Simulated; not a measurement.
# ThTc2Si2 (ThSi2Tc2-type): an atom of Tc hops into a vacancy

Aim: the barrier for Tc8 to jump 2.98 Å into the empty Tc site beside it, in a 1×1×2 supercell of ThTc2Si2 (ThSi2Tc2-type) with one Tc atom removed. Both ends are relaxed, then joined by a climbing-image band.

Program: an electronic-structure code. Level of theory: DFT PBEsol, scalar-relativistic, plane waves, PAW. These are calculated values, not measurements.

7 further runs of the same task are left out: 7 set aside as unsound or not needed.

### 1 The structure to begin with

The cell holds 9 atoms (Si4Tc3Th2): a = 5.726 Å, b = 5.726 Å, c = 11.452 Å, α = 136.80°, β = 136.80°, γ = 62.74°.

The empty site lies at (6.32, 0.00, -2.44) Å, and Tc8 starts at (4.22, 2.11, -2.44) Å.

Coordinates:

```xyz
9
Lattice="-2.1077 2.1077 4.8891 2.1077 -2.1077 4.8891 4.2154 4.2154 -9.7781" Properties=species:S:1:pos:R:3 pbc="T T T"
Si    0.0000    0.0000    6.1576
Si    0.0000    0.0000    3.6205
Tc    2.1077    0.0000    2.4445
Tc    0.0000    2.1077    2.4445
Th    2.1077    2.1077   -4.8891
Si    2.1077    2.1077    1.2685
Si    2.1077    2.1077   -1.2685
Tc    4.2154    2.1077   -2.4445
Th    4.2154    4.2154   -9.7781
```

The cell is a 1×1×2 repeat of the one that an earlier session relaxed at this level (17.376 Å³/atom, 0.02 GPa).

### 2 The perfect supercell

Input file input.yaml:

```yaml
crystal:
  lattice:
    - [-2.1077126099, 2.1077126099, 4.8890607705]
    - [2.1077126099, -2.1077126099, 4.8890607705]
    - [4.2154252198, 4.2154252198, -9.778121541]
  atoms:
    - { symbol: Si, position: [0.6297301379, 0.6297301379, 0.0] }
    - { symbol: Si, position: [0.3702698621, 0.3702698621, 0.0] }
    - { symbol: Tc, position: [0.25, 0.75, 0.25] }
    - { symbol: Tc, position: [0.75, 0.25, 0.25] }
    - { symbol: Th, position: [0.0, 0.0, 0.5] }
    - { symbol: Si, position: [0.6297301379, 0.6297301379, 0.5] }
    - { symbol: Si, position: [0.3702698621, 0.3702698621, 0.5] }
    - { symbol: Tc, position: [0.25, 0.75, 0.75] }
    - { symbol: Tc, position: [0.75, 0.25, 0.75] }
    - { symbol: Th, position: [0.0, 0.0, 1.0] }
basis:
  ecutwfc: 600
  ecutrho_ratio: 5
kpoints:
  mp_grid: { grid: [4, 4, 4] }
hamiltonian:
  xc: pbesol
scf:
  occupations: { method: gaussian, width: 0.05 }
output:
  forces: true
  stress: true
  eigenvalues: true
```

Launch:

```console
dft run input.yaml --threads 8 --pin off --max-ram 12288MiB --backend cpu --events-out ev --progress --plain --runs-dir out
```

Log, shortened:

```text
Warning: RAYON_NUM_THREADS=8 ignored (pool sized by the plan → 8); use --threads N
[...]
Pseudopotentials: kind: paw
Pseudopotential: Si, paw, valence charge 4, recommended cutoff 420 eV (normal), Si.paw
Pseudopotential: Tc, paw, valence charge 15, recommended cutoff 500 eV (normal), Tc.paw
Pseudopotential: Th, paw, valence charge 12, recommended cutoff 420 eV (normal), Th.paw
Functional definition: PBEsol
[...]
Crystal: 10 atoms, lattice volume = 173.755 Å³
Basis set: ecut = 600 eV, 5835 PW (Γ), exchange–correlation on 108×108×216 points (8 copies of the dense FFT grid, shifted against one another)
Bands: 60, of which v1, the nominal top of the filled ones, is band 50 counted from 1 (49 counted from 0)
[...]
Entropy (-TS):   -0.017699 eV (-1.770 meV/atom)
Fermi energy:    16.154771 eV
[...]
--- Forces (eV/Å), atoms counted from 1 ---
  atom   1  Si     0.00000000     0.00000000    -0.09109481
  atom   2  Si    -0.00000000     0.00000000     0.09109481
  atom   3  Tc    -0.00000000    -0.00000000     0.00000000
  atom   4  Tc     0.00000000    -0.00000000     0.00000000
  atom   5  Th     0.00000000     0.00000000    -0.00000000
  atom   6  Si     0.00000000    -0.00000000    -0.09109481
  atom   7  Si    -0.00000000    -0.00000000     0.09109481
  atom   8  Tc     0.00000000    -0.00000000     0.00000000
[...]
--- Stress (GPa, compression-positive) ---
       -0.351707      -0.060635       0.000000
       -0.060635      -0.351707       0.000000
       -0.000000      -0.000000       0.427765
  P = ⅓ Tr σ = -0.0919 GPa (-0.919 kbar)
--- Band table (eV; the first three rows and the last of 21) ---
[...]
```

Wall time 3.6 s (8 threads of Arm Neoverse V2, shared host); peak memory 1.5 GiB.

Result: volume 17.376 Å³/atom, pressure -0.09 GPa, a metal on this mesh.

### 3 Relaxing the first end

input.yaml, as its differences from that of step 2:

```diff
@@ -14,3 +14,2 @@
     - { symbol: Tc, position: [0.25, 0.75, 0.75] }
-    - { symbol: Tc, position: [0.75, 0.25, 0.75] }
     - { symbol: Th, position: [0.0, 0.0, 1.0] }
@@ -29 +28,4 @@
   eigenvalues: true
+relax:
+  f_tol: 0.03
+  max_steps: 30
```

Launch:

```console
dft run input.yaml --threads 8 --pin off --max-ram 12288MiB --backend cpu --events-out ev --progress --plain --runs-dir out
```

Log:

```text
Warning: output.stress: scf.convergence.dr2_threshold = 1e-7 eV (the SCF's general default) is looser than the 9e-10 eV advised for a printed stress (1e-10 eV for each atom of the cell: 9). What an SCF threshold leaves in a stress goes as its square root, and in the free energy as the threshold itself, and one threshold admits the most on a small cell: of the crystals measured, under no hybrid functional and no lock of the moments, on runs that ended without the residual-converged pass, on stresses that held no estimate of that error, the worst erred by over 100 MPa in a component at 1e-7 eV an atom and by under 5 at 1e-10. Every solve of this run answers to scf.convergence.dr2_threshold, and the tensor of one is reported: a single SCF on the reported geometry and on this run's grids (its basis.xc_grid and basis.ecutrho_ratio typed), with scf.convergence.dr2_threshold at 9e-10 eV or tighter, prints it and tightens no other solve. Else set scf.convergence.dr2_threshold to 9e-10 eV or tighter. The threshold is an SCF's pass mark: one that does not reach it within its budget of iterations ends unconverged, or closes short of it on a stop that the run arms, and scf.convergence.dr2_threshold's page says what that costs each kind of run
Warning: RAYON_NUM_THREADS=8 ignored (pool sized by the plan → 8); use --threads N
Engine: dft, aarch64-unknown-linux-gnu
[... 5 set-up lines as earlier in the session ...]
  exchange = pbesol_x
  correlation = pbesol_c
Crystal: 9 atoms, lattice volume = 173.755 Å³
Basis set: ecut = 600 eV, 5835 PW (Γ), exchange–correlation on 108×108×216 points (8 copies of the dense FFT grid, shifted against one another)
Bands: 52, of which v1, the nominal top of the filled ones, is band 43 counted from 1 (42 counted from 0)
Symmetry: 4 space group operations
Space group: C222 (ITA 21), of the structure as read, at distance tolerance 5.6e-5 Å
k-points: 21 of 64 (time reversal used)
Non-local potential: Si, projectors of the file, l = 0: 2, l = 1: 2, l = 2: 2
Non-local potential: Tc, projectors of the file, l = 0: 3, l = 1: 3, l = 2: 2, l = 3: 2
Non-local potential: Th, projectors of the file, l = 0: 3, l = 1: 2, l = 2: 2, l = 3: 3
PAW form: soft (Blöchl's): semilocal exchange-correlation on the pseudo side does not see the compensation charge
PAW frozen core: Si, regenerated for the run's functional, and the local potential with it (the file was generated under x = pbe(κ = 0.804, μ = 0.2195149727645171), c = pbe(β = 0.06672455060314922))
PAW frozen core: Tc, regenerated for the run's functional, and the local potential with it (the file was generated under x = pbe(κ = 0.804, μ = 0.2195149727645171), c = pbe(β = 0.06672455060314922))
PAW frozen core: Th, regenerated for the run's functional, and the local potential with it (the file was generated under x = pbe(κ = 0.804, μ = 0.2195149727645171), c = pbe(β = 0.06672455060314922))
PAW one-centre angular grid: Si, 110 points (default); XC on 64 Gauss nodes
PAW one-centre angular grid: Tc, 590 points (default); XC on 64 Gauss nodes
PAW one-centre angular grid: Th, 590 points (default); XC on 64 Gauss nodes
Initial density: superposition of atomic densities (chi_scale 0.1, normalization cell, long waves kept (reshape's long-wave potential 0.00 eV rms))
Initial wavefunctions: pseudopotential atomic-orbital guess
Functional: x = pbesol(κ = 0.804, μ = 0.12345679012345678), c = pbesol(β = 0.046)
SCF iter   1: F=—  HF=-44617.997914 eV  |F-HF|=—  |Δ(HF+E_count)|=         —  Δρ=4.23e-2  dr2=7.35e0  ethr=3.10e-3  ⟨swp⟩=7.7  Hψ=4533  notcnv=0  defer=2
preconditioner: auto → Kerker (q_TF=auto, 2.422 Å⁻¹)  [metal: Δε(μ)=0.017 eV  Ē_g=7.867 eV  σ=0.050 eV  W_gap=0.19  n_scr=32 (ndim 8)  ℏωp=21.3 eV  f_vac=0.000  D(μ)=4.39/eV (n_scr^D=24)]
SCF iter   2: F=—  HF=-44616.814728 eV  |F-HF|=—  |Δ(HF+E_count)|=    1.18e0  Δρ=2.49e-2  dr2=2.49e0  ethr=3.10e-3  ⟨swp⟩=3.9  Hψ=1834  notcnv=0  defer=81
SCF iter   3: F=—  HF=-44616.156064 eV  |F-HF|=—  |Δ(HF+E_count)|=   6.59e-1  Δρ=4.34e-3  dr2=6.33e-2  ethr=2.94e-3  ⟨swp⟩=3.0  Hψ=1626  notcnv=0  defer=81
SCF iter   4: F=—  HF=-44616.142889 eV  |F-HF|=—  |Δ(HF+E_count)|=   1.32e-2  Δρ=1.41e-3  dr2=1.07e-2  ethr=7.45e-5  ⟨swp⟩=2.6  Hψ=1774  notcnv=0  defer=80
SCF iter   5: F=—  HF=-44616.140914 eV  |F-HF|=—  |Δ(HF+E_count)|=   1.97e-3  Δρ=5.29e-4  dr2=1.13e-3  ethr=1.26e-5  ⟨swp⟩=2.1  Hψ=1423  notcnv=0  defer=80
SCF iter   6: F=—  HF=-44616.140803 eV  |F-HF|=—  |Δ(HF+E_count)|=   1.11e-4  Δρ=1.81e-4  dr2=1.01e-4  ethr=1.33e-6  ⟨swp⟩=2.0  Hψ=1448  notcnv=0  defer=80
SCF iter   7: F=-44616.140799 eV  HF=-44616.140804 eV  |F-HF|=4.56e-6  |Δ(HF+E_count)|=   5.20e-7  Δρ=5.38e-5  dr2=9.77e-6  ethr=2.65e-8  ⟨swp⟩=18.4  Hψ=6605  notcnv=0
SCF 1 converged in 7 iterations: F = -44616.140799 eV  dr2 = 9.77e-6
relax step   1: F+E_penalty+E_count = -44616.14079919 eV  Δ(F+E_penalty+E_count) = +0.000e0 eV  max|allowed force component| = 1.602e-1 eV/Å  Δτ_max = 0.0000 Å  (7 SCF iters, dr2 threshold 2.25e-5 eV, accepted)
Initial density: handed on by an earlier stage of this run
Initial wavefunctions: those handed on with the density
iter 1 solved again at ethr=1.26e-4 eV; its pass at ethr=3.10e-3 eV (dr2=1.07e-1 eV) is discarded
SCF iter   1: F=—  HF=-44616.167974 eV  |F-HF|=—  |Δ(HF+E_count)|=         —  Δρ=4.03e-3  dr2=1.08e-1  ethr=1.26e-4  ⟨swp⟩=1.8  Hψ=3502  notcnv=0  defer=75
preconditioner: auto → Kerker (q_TF=auto, 2.422 Å⁻¹)  [metal: Δε(μ)=0.045 eV  Ē_g=7.605 eV  σ=0.050 eV  W_gap=0.43  n_scr=32 (ndim 8)  ℏωp=21.3 eV  f_vac=0.000  D(μ)=4.78/eV (n_scr^D=28)]
SCF iter   2: F=—  HF=-44616.159375 eV  |F-HF|=—  |Δ(HF+E_count)|=   8.60e-3  Δρ=1.78e-3  dr2=2.33e-2  ethr=1.26e-4  ⟨swp⟩=1.0  Hψ=1015  notcnv=0  defer=75
preconditioner: auto → Resta (q_TF=auto, 2.422 Å⁻¹)  ε∞=8.8  [insulator: Δε(μ)=0.049 eV  Ē_g=7.604 eV  σ=0.050 eV  W_gap=0.50  n_scr=32 (ndim 8)  ℏωp=21.3 eV  f_vac=0.000  D(μ)=5.09/eV (n_scr^D=28)  ε∞_Penn≈8.8]
SCF iter   3: F=—  HF=-44616.156015 eV  |F-HF|=—  |Δ(HF+E_count)|=   3.36e-3  Δρ=2.84e-4  dr2=2.25e-4  ethr=2.74e-5  ⟨swp⟩=2.2  Hψ=1389  notcnv=0  defer=75
SCF iter   4: F=—  HF=-44616.156031 eV  |F-HF|=—  |Δ(HF+E_count)|=   1.62e-5  Δρ=7.46e-5  dr2=1.64e-5  ethr=2.65e-7  ⟨swp⟩=2.1  Hψ=1540  notcnv=0  defer=75
SCF iter   5: F=—  HF=-44616.156030 eV  |F-HF|=—  |Δ(HF+E_count)|=   1.90e-6  Δρ=3.22e-5  dr2=4.11e-6  ethr=1.93e-8  ⟨swp⟩=2.0  Hψ=1503  notcnv=0  defer=75
SCF iter   6: F=-44616.156029 eV  HF=-44616.156029 eV  |F-HF|=7.81e-8  |Δ(HF+E_count)|=   3.81e-7  Δρ=7.95e-6  dr2=1.80e-7  ethr=1.89e-9  ⟨swp⟩=16.6  Hψ=5500  notcnv=0
SCF 2 converged in 6 iterations: F = -44616.156029 eV  dr2 = 1.80e-7
relax step   2: F+E_penalty+E_count = -44616.15602911 eV  Δ(F+E_penalty+E_count) = -1.523e-2 eV  max|allowed force component| = 9.154e-2 eV/Å  Δτ_max = 0.0507 Å  (6 SCF iters, dr2 threshold 1.60e-6 eV, accepted)
SCF iter   1: F=—  HF=-44616.165692 eV  |F-HF|=—  |Δ(HF+E_count)|=         —  Δρ=2.33e-3  dr2=4.05e-2  ethr=1.67e-4  ⟨swp⟩=4.0  Hψ=2198  notcnv=0  defer=76
preconditioner: auto → Kerker (q_TF=auto, 2.422 Å⁻¹)  [metal: Δε(μ)=0.033 eV  Ē_g=7.599 eV  σ=0.050 eV  W_gap=0.36  n_scr=32 (ndim 8)  ℏωp=21.3 eV  f_vac=0.000  D(μ)=5.36/eV (n_scr^D=32)]
SCF iter   2: F=—  HF=-44616.162608 eV  |F-HF|=—  |Δ(HF+E_count)|=   3.08e-3  Δρ=9.33e-4  dr2=8.00e-3  ethr=4.77e-5  ⟨swp⟩=1.0  Hψ=1260  notcnv=0  defer=76
SCF iter   3: F=—  HF=-44616.161593 eV  |F-HF|=—  |Δ(HF+E_count)|=   1.01e-3  Δρ=2.22e-4  dr2=2.83e-4  ethr=9.41e-6  ⟨swp⟩=2.3  Hψ=1289  notcnv=0  defer=76
SCF iter   4: F=—  HF=-44616.161537 eV  |F-HF|=—  |Δ(HF+E_count)|=   5.59e-5  Δρ=5.93e-5  dr2=1.34e-5  ethr=3.33e-7  ⟨swp⟩=2.0  Hψ=1532  notcnv=0  defer=76
SCF iter   5: F=—  HF=-44616.161574 eV  |F-HF|=—  |Δ(HF+E_count)|=   3.68e-5  Δρ=2.19e-5  dr2=1.60e-6  ethr=1.58e-8  ⟨swp⟩=2.0  Hψ=1329  notcnv=0  defer=76
SCF iter   6: F=—  HF=-44616.161574 eV  |F-HF|=—  |Δ(HF+E_count)|=   2.19e-7  Δρ=6.10e-6  dr2=1.63e-7  ethr=1.88e-9  ⟨swp⟩=2.0  Hψ=1449  notcnv=0  defer=76
SCF iter   7: F=-44616.161574 eV  HF=-44616.161574 eV  |F-HF|=1.21e-8  |Δ(HF+E_count)|=   1.52e-8  Δρ=2.26e-6  dr2=2.14e-8  ethr=1.18e-10  ⟨swp⟩=14.9  Hψ=5272  notcnv=0
SCF 3 converged in 7 iterations: F = -44616.161574 eV  dr2 = 2.14e-8
relax step   3: F+E_penalty+E_count = -44616.16157389 eV  Δ(F+E_penalty+E_count) = -5.545e-3 eV  max|allowed force component| = 1.609e-2 eV/Å  Δτ_max = 0.0142 Å  (7 SCF iters, accepted)
SCF converged after 7 iterations
Free energy (F): -44616.161574 eV
Harris-Foulkes:  -44616.161574 eV  (|F-HF|=1.21e-8)
Internal energy: -44616.154943 eV  (E = F + TS)
E sigma→0 (E₀):  -44616.158258 eV
Entropy (-TS):   -0.006631 eV (-0.737 meV/atom)
Fermi energy:    14.259467 eV
--- Per-component energies (eV) ---
  E_band       = -387.758566
  E_kinetic    = 2493.355110
  E_local      = -6725.250593  (includes V_loc(G=0)·N_el)
  E_nonlocal   = 1286.127776
  E_hartree    = 2229.360107
  E_xc         = -1709.661151
  E_vxc        = -1431.843889  (∫ρ·V_xc dr)
  E_paw        = -35400.912716  (= ΣΔE_a)
  E_vpaw       = -468.866460  (= ΣTr[D̂ρ^β])
  E_aug_tail   = 0.000006  (compensation charges beyond the density's cutoff)
  E_ewald      = -6790.254915
  E_core_change = 1.081433  (= ΣΔE_core)
  E_smearing   = -0.006631  (= −TS)
  E_closure    = 0.000000  (closes the sum)
  Σ components = -44616.161574   (vs F -44616.161574, Δ=0.00e0)
--- Forces (eV/Å), atoms counted from 1 ---
  atom   1  Si    -0.01273831    -0.00002527     0.01608814
  atom   2  Si    -0.00002527    -0.01273831    -0.01608814
  atom   3  Tc     0.00000000     0.00000000     0.00000000
  atom   4  Tc    -0.00000000    -0.00000000     0.00000000
  atom   5  Th     0.01211630     0.01211630     0.00000000
  atom   6  Si     0.01273831     0.00002527     0.01608814
  atom   7  Si     0.00002527     0.01273831    -0.01608814
  atom   8  Tc     0.00000000     0.00000000     0.00000000
  atom   9  Th    -0.01211630    -0.01211630     0.00000000
  max |Σ_I F_I| component: 2.01e-16 eV/Å
--- Stress (GPa, compression-positive) ---
       -3.593622      -0.072708       0.000000
       -0.072708      -3.593622      -0.000000
        0.000000      -0.000000      -3.962239
  P = ⅓ Tr σ = -3.7165 GPa (-37.165 kbar)
--- Band table (eV; the first three rows and the last of 21) ---
  k-point 0: bands = ["-52.0094", "-51.7282", "-51.7125", "-25.1625", "-25.1520", "-24.2722", "-24.2717", "-24.0775", "-23.9018", "-23.8825", "-23.8500", "-23.8473", "-23.8408", "-23.8115", "-3.3420", "-3.2978", "-3.0677", "-3.0217", "-3.0192", "-3.0157", "4.2744", "5.4959", "7.4281", "7.8368", "8.8324", "9.5717", "10.2138", "11.0247", "11.2635", "11.6109", "11.8490", "12.0289", "12.3514", "12.7048", "12.8746", "12.9445", "13.0787", "13.2306", "13.3341", "13.3962", "13.4570", "13.7137", "13.8804", "13.9785", "13.9908", "14.7169", "15.3903", "15.3975", "15.7058", "16.2343", "16.3866", "16.4605"]
  k-point 1: bands = ["-52.0091", "-51.7285", "-51.7125", "-25.1607", "-25.1533", "-24.2713", "-24.2373", "-24.0768", "-23.9385", "-23.8822", "-23.8504", "-23.8482", "-23.8416", "-23.8115", "-3.3159", "-3.2584", "-3.0896", "-3.0623", "-3.0558", "-3.0277", "4.6166", "5.5778", "7.4596", "7.8077", "9.0725", "9.6168", "9.9122", "10.5089", "11.3344", "11.5691", "11.7124", "11.8789", "12.0111", "12.3892", "12.4802", "12.7540", "13.1908", "13.3870", "13.5001", "13.5439", "13.8080", "13.8170", "13.8762", "14.0294", "14.1572", "14.5726", "15.0009", "15.6251", "15.6875", "16.2964", "16.5028", "16.5792"]
  k-point 2: bands = ["-52.0088", "-51.7289", "-51.7125", "-25.1569", "-25.1565", "-24.2710", "-24.1902", "-24.0760", "-23.9875", "-23.8818", "-23.8506", "-23.8490", "-23.8424", "-23.8115", "-3.2366", "-3.2123", "-3.1748", "-3.1443", "-3.0437", "-3.0427", "5.2460", "5.3929", "7.4962", "7.7731", "9.1749", "9.3935", "10.3861", "10.5671", "10.6901", "10.9702", "11.5647", "11.6223", "11.8127", "12.3011", "12.4295", "12.7680", "13.1773", "13.4090", "13.4499", "13.4731", "13.8349", "13.8442", "14.2901", "14.3459", "14.3637", "14.4183", "14.8011", "15.5693", "16.0075", "16.1198", "16.5929", "16.7303"]
  k-point 20: bands = ["-52.0088", "-51.7289", "-51.7125", "-25.1712", "-25.1636", "-24.2634", "-24.1946", "-24.0653", "-23.9905", "-23.8812", "-23.8534", "-23.8469", "-23.8354", "-23.8033", "-3.2016", "-3.1981", "-3.1797", "-3.1497", "-3.1083", "-3.0846", "5.7642", "5.8062", "6.7148", "6.8752", "10.0338", "10.6260", "10.6720", "10.9266", "11.1000", "11.1071", "11.1419", "11.1490", "11.3299", "11.7278", "11.8312", "11.9476", "12.5146", "12.6755", "12.8985", "13.5876", "13.6148", "14.5677", "14.7494", "14.9219", "15.1459", "15.3901", "15.7218", "15.8679", "16.2921", "16.3600", "16.4779", "16.4989"]
--- Relaxed structure (3 steps of the walk, 3 accepted, 0 SCFs on fresh bases) ---
  F+E_penalty+E_count = -44616.16157389 eV   max|allowed force component| = 1.609e-2 eV/Å
  atoms:
    - { symbol: Si, position: [0.6299972119833367, 0.6249622715290666, -0.0044249515343408215] }
    - { symbol: Si, position: [0.36115288494798164, 0.36618782540225175, -0.0044249515343408215] }
    - { symbol: Tc, position: [0.24999999999999997, 0.75, 0.25] }
    - { symbol: Tc, position: [0.75, 0.24999999999999997, 0.25] }
    - { symbol: Th, position: [-0.006131306413229176, -0.006131306413229176, 0.49386869358677077] }
    - { symbol: Si, position: [0.6338121745977482, 0.6388471150520183, 0.5044249515343409] }
    - { symbol: Si, position: [0.3750377284709334, 0.3700027880166633, 0.5044249515343409] }
    - { symbol: Tc, position: [0.25, 0.75, 0.75] }
    - { symbol: Th, position: [0.006131306413229232, 0.006131306413229232, 1.0061313064132291] }
```

Run time: 11 s. Hardware: 8 threads of Arm Neoverse V2, shared host; peak memory 1.3 GiB.

The steps of the relaxation:

| step | energy from step 1 (eV/cell) | largest force component (eV/Å) |
| --- | --- | --- |
| 1 | 0.0000 | 0.1602 |
| 2 | -0.0152 | 0.0915 |
| 3 | -0.0208 | 0.0161 |

Step 1 is the start.

The largest move, 0.04 Å, is shared by several atoms, Si2 among them.

(Continued in part 2 of 2.)
